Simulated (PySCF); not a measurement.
# C₂H₅F₃SSi: core binding energies at several levels of theory, part 3 of 4

PySCF 2.14.0. Atoms count from 0. The steps go on from the part before.

## (8) X-ray photoelectron lines: SCAN, X2C

The job: settings as JSON, then the geometry in Å.

```
{"job": {"kind": "xps", "basis": "pcX-1"}, "charge": 0, "multiplicity": 1}
C     -1.619543     0.165718    -0.060681
C     -0.701221    -0.858577     0.571557
S      0.619982    -0.125083     1.631250
Si     1.914271     0.505588     0.122435
F      3.299624     0.962076     0.775382
F      1.365487     1.735010    -0.751528
F      2.196405    -0.660539    -0.942713
H     -2.078732     0.810508     0.702595
H     -1.079519     0.812894    -0.767198
H     -2.425475    -0.343849    -0.612143
H     -0.222739    -1.508920    -0.175169
H     -1.245700    -1.513895     1.267077
```

Level: delta-SCF UKS SCAN, pcX-1 on the ionised atom, pcseg-1 elsewhere, spin-free X2C.

Output:

```text
ground state, core basis on atom 0 (C), 141 functions
  cycle   1  E = -1068.14853908  |g| = 8.25e-01
  cycle   2  E = -1067.94420201  |g| = 1.40e+00
  cycle   3  E = -1068.27026613  |g| = 9.97e-02
  cycle   4  E = -1068.27255434  |g| = 3.51e-02
  cycle   5  E = -1068.27287137  |g| = 9.18e-03
  cycle   6  E = -1068.27289659  |g| = 2.84e-03
  cycle   7  E = -1068.27289851  |g| = 1.19e-03
  cycle   8  E = -1068.27289696  |g| = 3.61e-04
  E(ground) = -1068.30929420 Eh
hole in C 1s of atom 0
  cycle   1  E = -1057.01396924  |g| = 1.50e+00
  cycle   2  E = -1056.38742815  |g| = 1.76e+00
  cycle   3  E = -1057.50877597  |g| = 3.57e-01
  cycle   4  E = -1057.54420839  |g| = 2.00e-01
  cycle   5  E = -1057.56657224  |g| = 4.99e-02
  cycle   6  E = -1057.56764115  |g| = 1.69e-02
  cycle   7  E = -1057.56774479  |g| = 5.39e-03
  cycle   8  E = -1057.56775845  |g| = 2.64e-03
  cycle   9  E = -1057.56775949  |g| = 1.01e-03
  cycle  10  E = -1057.56776286  |g| = 5.78e-04
  cycle  11  E = -1057.56776332  |g| = 2.11e-04
  E(ion) = -1057.60393910 Eh   <S^2> = 0.7673   hole on atom = 1.000   binding energy = 291.308 eV
ground state, core basis on atom 1 (C), 141 functions
  cycle   1  E = -1068.27263542  |g| = 4.67e-02
  cycle   2  E = -1068.27224290  |g| = 5.98e-02
  cycle   3  E = -1068.27310743  |g| = 6.38e-03
  cycle   4  E = -1068.27311608  |g| = 4.49e-03
  cycle   5  E = -1068.27311944  |g| = 6.20e-04
  cycle   6  E = -1068.27311649  |g| = 1.77e-04
  E(ground) = -1068.30906758 Eh
hole in C 1s of atom 1
  cycle   1  E = -1056.96516651  |g| = 1.51e+00
  cycle   2  E = -1055.96955078  |g| = 1.99e+00
  cycle   3  E = -1057.45081094  |g| = 4.32e-01
  cycle   4  E = -1057.52054919  |g| = 1.89e-01
  cycle   5  E = -1057.53441172  |g| = 8.39e-02
  cycle   6  E = -1057.53658232  |g| = 2.18e-02
  cycle   7  E = -1057.53681142  |g| = 4.62e-03
  cycle   8  E = -1057.53682912  |g| = 3.15e-03
  cycle   9  E = -1057.53683697  |g| = 1.50e-03
  cycle  10  E = -1057.53683854  |g| = 9.71e-04
  cycle  11  E = -1057.53683962  |g| = 3.31e-04
  E(ion) = -1057.57420356 Eh   <S^2> = 0.7767   hole on atom = 1.000   binding energy = 292.111 eV
ground state, core basis on atom 2 (S), 153 functions
  cycle   1  E = -1068.41777361  |g| = 2.63e-01
  cycle   2  E = -1068.41701773  |g| = 7.29e-02
  cycle   3  E = -1068.41572477  |g| = 1.02e-01
  cycle   4  E = -1068.41850033  |g| = 6.50e-03
  cycle   5  E = -1068.41851000  |g| = 4.39e-03
  cycle   6  E = -1068.41851288  |g| = 5.88e-04
  cycle   7  E = -1068.41850960  |g| = 2.24e-04
  E(ground) = -1068.43929561 Eh
hole in S 1s of atom 2
  cycle   1  E = -976.15725530  |g| = 5.08e+00
  cycle   2  E = -976.41610633  |g| = 2.18e+00
  cycle   3  E = -976.81479608  |g| = 1.07e+00
  cycle   4  E = -977.31674374  |g| = 3.74e-01
  cycle   5  E = -977.36280426  |g| = 1.63e-01
  cycle   6  E = -977.37212054  |g| = 3.50e-02
  cycle   7  E = -977.37248440  |g| = 1.54e-02
  cycle   8  E = -977.37257709  |g| = 5.47e-03
  cycle   9  E = -977.37258422  |g| = 2.66e-03
  cycle  10  E = -977.37258767  |g| = 5.58e-04
  cycle  11  E = -977.37258588  |g| = 1.37e-04
  E(ion) = -977.38680198 Eh   <S^2> = 0.7513   hole on atom = 1.000   binding energy = 2477.665 eV
hole in S 2p of atom 2
  cycle   1  E = -1061.71388575  |g| = 1.52e+00
  cycle   2  E = -1061.59612349  |g| = 1.30e+00
  cycle   3  E = -1062.08541797  |g| = 3.87e-01
  cycle   4  E = -1062.14679238  |g| = 1.53e-01
  cycle   5  E = -1062.15288927  |g| = 5.62e-02
  cycle   6  E = -1062.15416883  |g| = 1.58e-02
  cycle   7  E = -1062.15427301  |g| = 6.14e-03
  cycle   8  E = -1062.15428947  |g| = 2.59e-03
  cycle   9  E = -1062.15429042  |g| = 9.00e-04
  cycle  10  E = -1062.15429061  |g| = 4.32e-04
  E(ion) = -1062.18320009 Eh   <S^2> = 0.7529   hole on atom = 1.001   binding energy = 170.237 eV
  2p3/2 = 170.009 eV   2p1/2 = 171.253 eV
ground state, core basis on atom 3 (Si), 153 functions
  cycle   1  E = -1068.37806632  |g| = 1.89e-01
  cycle   2  E = -1068.37794743  |g| = 5.99e-02
  cycle   3  E = -1068.37792282  |g| = 5.35e-02
  cycle   4  E = -1068.37857660  |g| = 1.17e-02
  cycle   5  E = -1068.37860101  |g| = 2.79e-03
  cycle   6  E = -1068.37860181  |g| = 4.37e-04
  E(ground) = -1068.37246543 Eh
hole in Si 1s of atom 3
  cycle   1  E = -999.31764419  |g| = 4.35e+00
  cycle   2  E = -998.83734976  |g| = 2.40e+00
  cycle   3  E = -999.44235188  |g| = 1.23e+00
  cycle   4  E = -1000.29993536  |g| = 3.37e-01
  cycle   5  E = -1000.33840941  |g| = 1.49e-01
  cycle   6  E = -1000.34519774  |g| = 7.37e-02
  cycle   7  E = -1000.34762331  |g| = 1.54e-02
  cycle   8  E = -1000.34774719  |g| = 4.64e-03
  cycle   9  E = -1000.34776018  |g| = 1.64e-03
  cycle  10  E = -1000.34775942  |g| = 1.08e-03
  cycle  11  E = -1000.34776023  |g| = 3.25e-04
  E(ion) = -1000.35399287 Eh   <S^2> = 0.7521   hole on atom = 1.000   binding energy = 1850.877 eV
hole in Si 2p of atom 3
  cycle   1  E = -1063.98560522  |g| = 1.23e+00
  cycle   2  E = -1063.55757116  |g| = 1.36e+00
  cycle   3  E = -1064.15449521  |g| = 4.86e-01
  cycle   4  E = -1064.28760426  |g| = 9.27e-02
  cycle   5  E = -1064.29107175  |g| = 4.21e-02
  cycle   6  E = -1064.29162994  |g| = 2.39e-02
  cycle   7  E = -1064.29182568  |g| = 5.38e-03
  cycle   8  E = -1064.29183623  |g| = 2.29e-03
  cycle   9  E = -1064.29183939  |g| = 6.13e-04
  cycle  10  E = -1064.29183888  |g| = 2.44e-04
  E(ion) = -1064.29917192 Eh   <S^2> = 0.7516   hole on atom = 1.003   binding energy = 110.840 eV
  2p3/2 = 110.666 eV   2p1/2 = 111.291 eV
ground state, core basis on atom 4 (F), 141 functions
  cycle   1  E = -1068.27028855  |g| = 5.54e-02
  cycle   2  E = -1068.26983179  |g| = 6.68e-02
  cycle   3  E = -1068.27069487  |g| = 1.47e-02
  cycle   4  E = -1068.27072458  |g| = 5.40e-03
  cycle   5  E = -1068.27073149  |g| = 1.13e-03
  cycle   6  E = -1068.27072850  |g| = 3.01e-04
  E(ground) = -1068.31024421 Eh
hole in F 1s of atom 4
  cycle   1  E = -1041.90085744  |g| = 2.57e+00
  cycle   2  E = -1041.77469831  |g| = 2.11e+00
  cycle   3  E = -1042.69036266  |g| = 4.27e-01
  cycle   4  E = -1042.70892201  |g| = 3.49e-01
  cycle   5  E = -1042.77316032  |g| = 2.99e-02
  cycle   6  E = -1042.77342876  |g| = 1.61e-02
  cycle   7  E = -1042.77352534  |g| = 5.31e-03
  cycle   8  E = -1042.77353205  |g| = 1.96e-03
  cycle   9  E = -1042.77353506  |g| = 4.66e-04
  E(ion) = -1042.82027977 Eh   <S^2> = 0.7561   hole on atom = 1.000   binding energy = 693.617 eV
```

It took 44 s on 1 thread of Arm Neoverse V1, shared host; peak memory 0.56 GiB.

Binding energies by hole, beside the orbital energy of the ground state; the difference holds orbital relaxation and, for a density functional, its self-interaction error:

```tsv
hole	stands for	environment	ΔSCF (eV; 2p as the shell's mean)	−ε (eV)	⟨S²⟩
C1s on C0	C0	methyl carbon	291.31	274.0	0.767
C1s on C1	C1	sp3 CH2 bonded to S	292.11	275.3	0.777
S1s on S2	S2	sulfur bonded to C, Si	2477.66	2415.6	0.751
S2p on S2	S2	sulfur bonded to C, Si	170.42	158.8	0.753
Si1s on Si3	Si3	silicon bonded to 3 F, S	1850.88	1797.1	0.752
Si2p on Si3	Si3	silicon bonded to 3 F, S	110.87	99.6	0.752
F1s on F4	F4, F5, F6	fluorine bonded to Si	693.62	667.0	0.756
```

Each hole run stands for the others of its class of like atoms.

With the spin-orbit splitting: S2 2p3/2 170.01, 2p1/2 171.25 eV; Si3 2p3/2 110.67, 2p1/2 111.29 eV. The table gives each 2p level as the mean over the whole 2p shell (two parts 2p3/2, one part 2p1/2), which differs a little from the single hole in the log.

## (9) Core holes by ΔSCF: SCAN, X2C

Settings changed since step 8:

```diff
@@ -1,2 +1,2 @@
-{"job": {"kind": "xps", "basis": "pcX-1"}, "charge": 0, "multiplicity": 1}
+{"job": {"kind": "xps", "basis": "def2-TZVP"}, "charge": 0, "multiplicity": 1}
 C     -1.619543     0.165718    -0.060681
```

Method: delta-SCF UKS SCAN, def2-TZVP on the ionised atom, pcseg-1 elsewhere, spin-free X2C.

Output:

```text
ground state, core basis on atom 0 (C), 148 functions
  cycle   1  E = -1068.16495958  |g| = 8.28e-01
  cycle   2  E = -1067.95829746  |g| = 1.41e+00
  cycle   3  E = -1068.28849851  |g| = 1.01e-01
  cycle   4  E = -1068.29086570  |g| = 3.43e-02
  cycle   5  E = -1068.29116932  |g| = 9.37e-03
  cycle   6  E = -1068.29119397  |g| = 2.93e-03
  cycle   7  E = -1068.29119626  |g| = 1.26e-03
  cycle   8  E = -1068.29119524  |g| = 3.73e-04
  E(ground) = -1068.32807108 Eh
hole in C 1s of atom 0
  cycle   1  E = -1057.03104314  |g| = 1.47e+00
  cycle   2  E = -1056.43197063  |g| = 1.63e+00
  cycle   3  E = -1057.49591252  |g| = 3.94e-01
  cycle   4  E = -1057.54853716  |g| = 2.01e-01
  cycle   5  E = -1057.57141984  |g| = 4.34e-02
  cycle   6  E = -1057.57220671  |g| = 1.74e-02
  cycle   7  E = -1057.57232193  |g| = 5.52e-03
  cycle   8  E = -1057.57233176  |g| = 2.70e-03
  cycle   9  E = -1057.57233596  |g| = 1.10e-03
  cycle  10  E = -1057.57233790  |g| = 5.75e-04
  cycle  11  E = -1057.57233820  |g| = 2.47e-04
  E(ion) = -1057.60858481 Eh   <S^2> = 0.7663   hole on atom = 1.000   binding energy = 291.692 eV
ground state, core basis on atom 1 (C), 148 functions
  cycle   1  E = -1068.29329083  |g| = 2.33e-02
  cycle   2  E = -1068.29325000  |g| = 2.63e-02
  cycle   3  E = -1068.29341946  |g| = 3.31e-03
  cycle   4  E = -1068.29342337  |g| = 1.88e-03
  cycle   5  E = -1068.29342480  |g| = 5.12e-04
  cycle   6  E = -1068.29342498  |g| = 7.57e-05
  E(ground) = -1068.33001830 Eh
hole in C 1s of atom 1
  cycle   1  E = -1056.98394276  |g| = 1.47e+00
  cycle   2  E = -1055.99039822  |g| = 1.87e+00
  cycle   3  E = -1057.42556469  |g| = 4.88e-01
  cycle   4  E = -1057.52714042  |g| = 1.81e-01
  cycle   5  E = -1057.54028709  |g| = 8.41e-02
  cycle   6  E = -1057.54249335  |g| = 2.40e-02
  cycle   7  E = -1057.54275941  |g| = 4.99e-03
  cycle   8  E = -1057.54278052  |g| = 3.42e-03
  cycle   9  E = -1057.54279051  |g| = 1.60e-03
  cycle  10  E = -1057.54279474  |g| = 1.09e-03
  cycle  11  E = -1057.54279396  |g| = 4.25e-04
  E(ion) = -1057.58032814 Eh   <S^2> = 0.7758   hole on atom = 1.000   binding energy = 292.514 eV
ground state, core basis on atom 2 (S), 150 functions
  cycle   1  E = -1068.31034223  |g| = 5.30e-02
  cycle   2  E = -1068.30945657  |g| = 7.40e-02
  cycle   3  E = -1068.31111947  |g| = 9.05e-03
  cycle   4  E = -1068.31113064  |g| = 4.63e-03
  cycle   5  E = -1068.31113458  |g| = 8.09e-04
  cycle   6  E = -1068.31113438  |g| = 2.90e-04
  E(ground) = -1068.33462837 Eh
hole in S 1s of atom 2
  cycle   1  E = -976.03080670  |g| = 3.45e+00
  cycle   2  E = -976.10738036  |g| = 1.85e+00
  cycle   3  E = -976.63161880  |g| = 9.49e-01
  cycle   4  E = -977.08863402  |g| = 2.52e-01
  cycle   5  E = -977.10446330  |g| = 1.42e-01
  cycle   6  E = -977.11218126  |g| = 2.59e-02
  cycle   7  E = -977.11243544  |g| = 1.01e-02
  cycle   8  E = -977.11247229  |g| = 4.10e-03
  cycle   9  E = -977.11247809  |g| = 1.22e-03
  cycle  10  E = -977.11247714  |g| = 3.03e-04
  E(ion) = -977.13081383 Eh   <S^2> = 0.7512   hole on atom = 1.000   binding energy = 2481.782 eV
hole in S 2p of atom 2
  cycle   1  E = -1061.60090415  |g| = 1.46e+00
  cycle   2  E = -1061.40114651  |g| = 1.26e+00
  cycle   3  E = -1061.93631278  |g| = 4.45e-01
  cycle   4  E = -1062.02599856  |g| = 1.57e-01
  cycle   5  E = -1062.03274716  |g| = 5.71e-02
  cycle   6  E = -1062.03412240  |g| = 1.60e-02
  cycle   7  E = -1062.03423093  |g| = 5.00e-03
  cycle   8  E = -1062.03424025  |g| = 3.01e-03
  cycle   9  E = -1062.03424380  |g| = 7.67e-04
  cycle  10  E = -1062.03424619  |g| = 3.76e-04
  E(ion) = -1062.06608779 Eh   <S^2> = 0.7532   hole on atom = 1.001   binding energy = 170.576 eV
  2p3/2 = 170.333 eV   2p1/2 = 171.553 eV
ground state, core basis on atom 3 (Si), 150 functions
  cycle   1  E = -1068.34812963  |g| = 8.75e-02
  cycle   2  E = -1068.34691841  |g| = 1.20e-01
  cycle   3  E = -1068.34934784  |g| = 2.15e-02
  cycle   4  E = -1068.34942142  |g| = 2.43e-03
  cycle   5  E = -1068.34942091  |g| = 1.74e-03
  cycle   6  E = -1068.34942125  |g| = 2.28e-04
  E(ground) = -1068.34410864 Eh
hole in Si 1s of atom 3
  cycle   1  E = -999.27683538  |g| = 2.95e+00
  cycle   2  E = -998.62933548  |g| = 2.14e+00
  cycle   3  E = -999.41274403  |g| = 1.13e+00
  cycle   4  E = -1000.16624498  |g| = 2.37e-01
  cycle   5  E = -1000.18127094  |g| = 1.33e-01
  cycle   6  E = -1000.18811389  |g| = 5.50e-02
  cycle   7  E = -1000.18943976  |g| = 1.11e-02
  cycle   8  E = -1000.18950892  |g| = 3.94e-03
  cycle   9  E = -1000.18951759  |g| = 1.03e-03
  cycle  10  E = -1000.18951745  |g| = 5.28e-04
  cycle  11  E = -1000.18951760  |g| = 2.33e-04
  E(ion) = -1000.19633814 Eh   <S^2> = 0.7518   hole on atom = 1.000   binding energy = 1854.395 eV
hole in Si 2p of atom 3
  cycle   1  E = -1063.96485119  |g| = 1.19e+00
  cycle   2  E = -1063.43477377  |g| = 1.40e+00
  cycle   3  E = -1064.11166812  |g| = 5.25e-01
  cycle   4  E = -1064.26536561  |g| = 9.38e-02
  cycle   5  E = -1064.26909201  |g| = 4.03e-02
  cycle   6  E = -1064.26960478  |g| = 2.31e-02
  cycle   7  E = -1064.26979931  |g| = 4.71e-03
  cycle   8  E = -1064.26980456  |g| = 2.19e-03
  cycle   9  E = -1064.26980668  |g| = 6.12e-04
  cycle  10  E = -1064.26980733  |g| = 2.46e-04
  E(ion) = -1064.27937504 Eh   <S^2> = 0.7516   hole on atom = 1.003   binding energy = 110.607 eV
  2p3/2 = 110.436 eV   2p1/2 = 111.050 eV
ground state, core basis on atom 4 (F), 148 functions
  cycle   1  E = -1068.33265072  |g| = 7.59e-02
  cycle   2  E = -1068.33130801  |g| = 1.20e-01
  cycle   3  E = -1068.33334251  |g| = 1.38e-02
  cycle   4  E = -1068.33336622  |g| = 3.72e-03
  cycle   5  E = -1068.33336939  |g| = 1.16e-03
  cycle   6  E = -1068.33336979  |g| = 2.94e-04
  E(ground) = -1068.37279199 Eh
hole in F 1s of atom 4
  cycle   1  E = -1041.95531757  |g| = 2.46e+00
  cycle   2  E = -1041.87448899  |g| = 1.86e+00
  cycle   3  E = -1042.71839971  |g| = 4.62e-01
  cycle   4  E = -1042.75921695  |g| = 3.33e-01
  cycle   5  E = -1042.81607938  |g| = 3.56e-02
  cycle   6  E = -1042.81643753  |g| = 1.70e-02
  cycle   7  E = -1042.81655253  |g| = 5.23e-03
  cycle   8  E = -1042.81656472  |g| = 2.06e-03
  cycle   9  E = -1042.81656575  |g| = 5.50e-04
  cycle  10  E = -1042.81656668  |g| = 2.72e-04
  E(ion) = -1042.86388786 Eh   <S^2> = 0.7558   hole on atom = 1.000   binding energy = 694.133 eV
```

Run time: 49 s. Hardware: 1 thread of Arm Neoverse V1, shared host; peak memory 0.56 GiB.

Binding energies by hole, beside the orbital energy of the ground state; the difference holds orbital relaxation and, for a density functional, its self-interaction error:

```tsv
hole	stands for	environment	ΔSCF (eV; 2p as the shell's mean)	−ε (eV)	⟨S²⟩
C1s on C0	C0	methyl carbon	291.69	274.0	0.766
C1s on C1	C1	sp3 CH2 bonded to S	292.51	275.4	0.776
S1s on S2	S2	sulfur bonded to C, Si	2481.78	2416.8	0.751
S2p on S2	S2	sulfur bonded to C, Si	170.74	158.9	0.753
Si1s on Si3	Si3	silicon bonded to 3 F, S	1854.40	1797.8	0.752
Si2p on Si3	Si3	silicon bonded to 3 F, S	110.64	99.4	0.752
F1s on F4	F4, F5, F6	fluorine bonded to Si	694.13	667.4	0.756
```

Each hole run stands for the others of its class of like atoms.

With the spin-orbit splitting: S2 2p3/2 170.33, 2p1/2 171.55 eV; Si3 2p3/2 110.44, 2p1/2 111.05 eV. The table gives each 2p level as the mean over the whole 2p shell (two parts 2p3/2, one part 2p1/2), which differs a little from the single hole in the log.

[end of part 3 of 4]
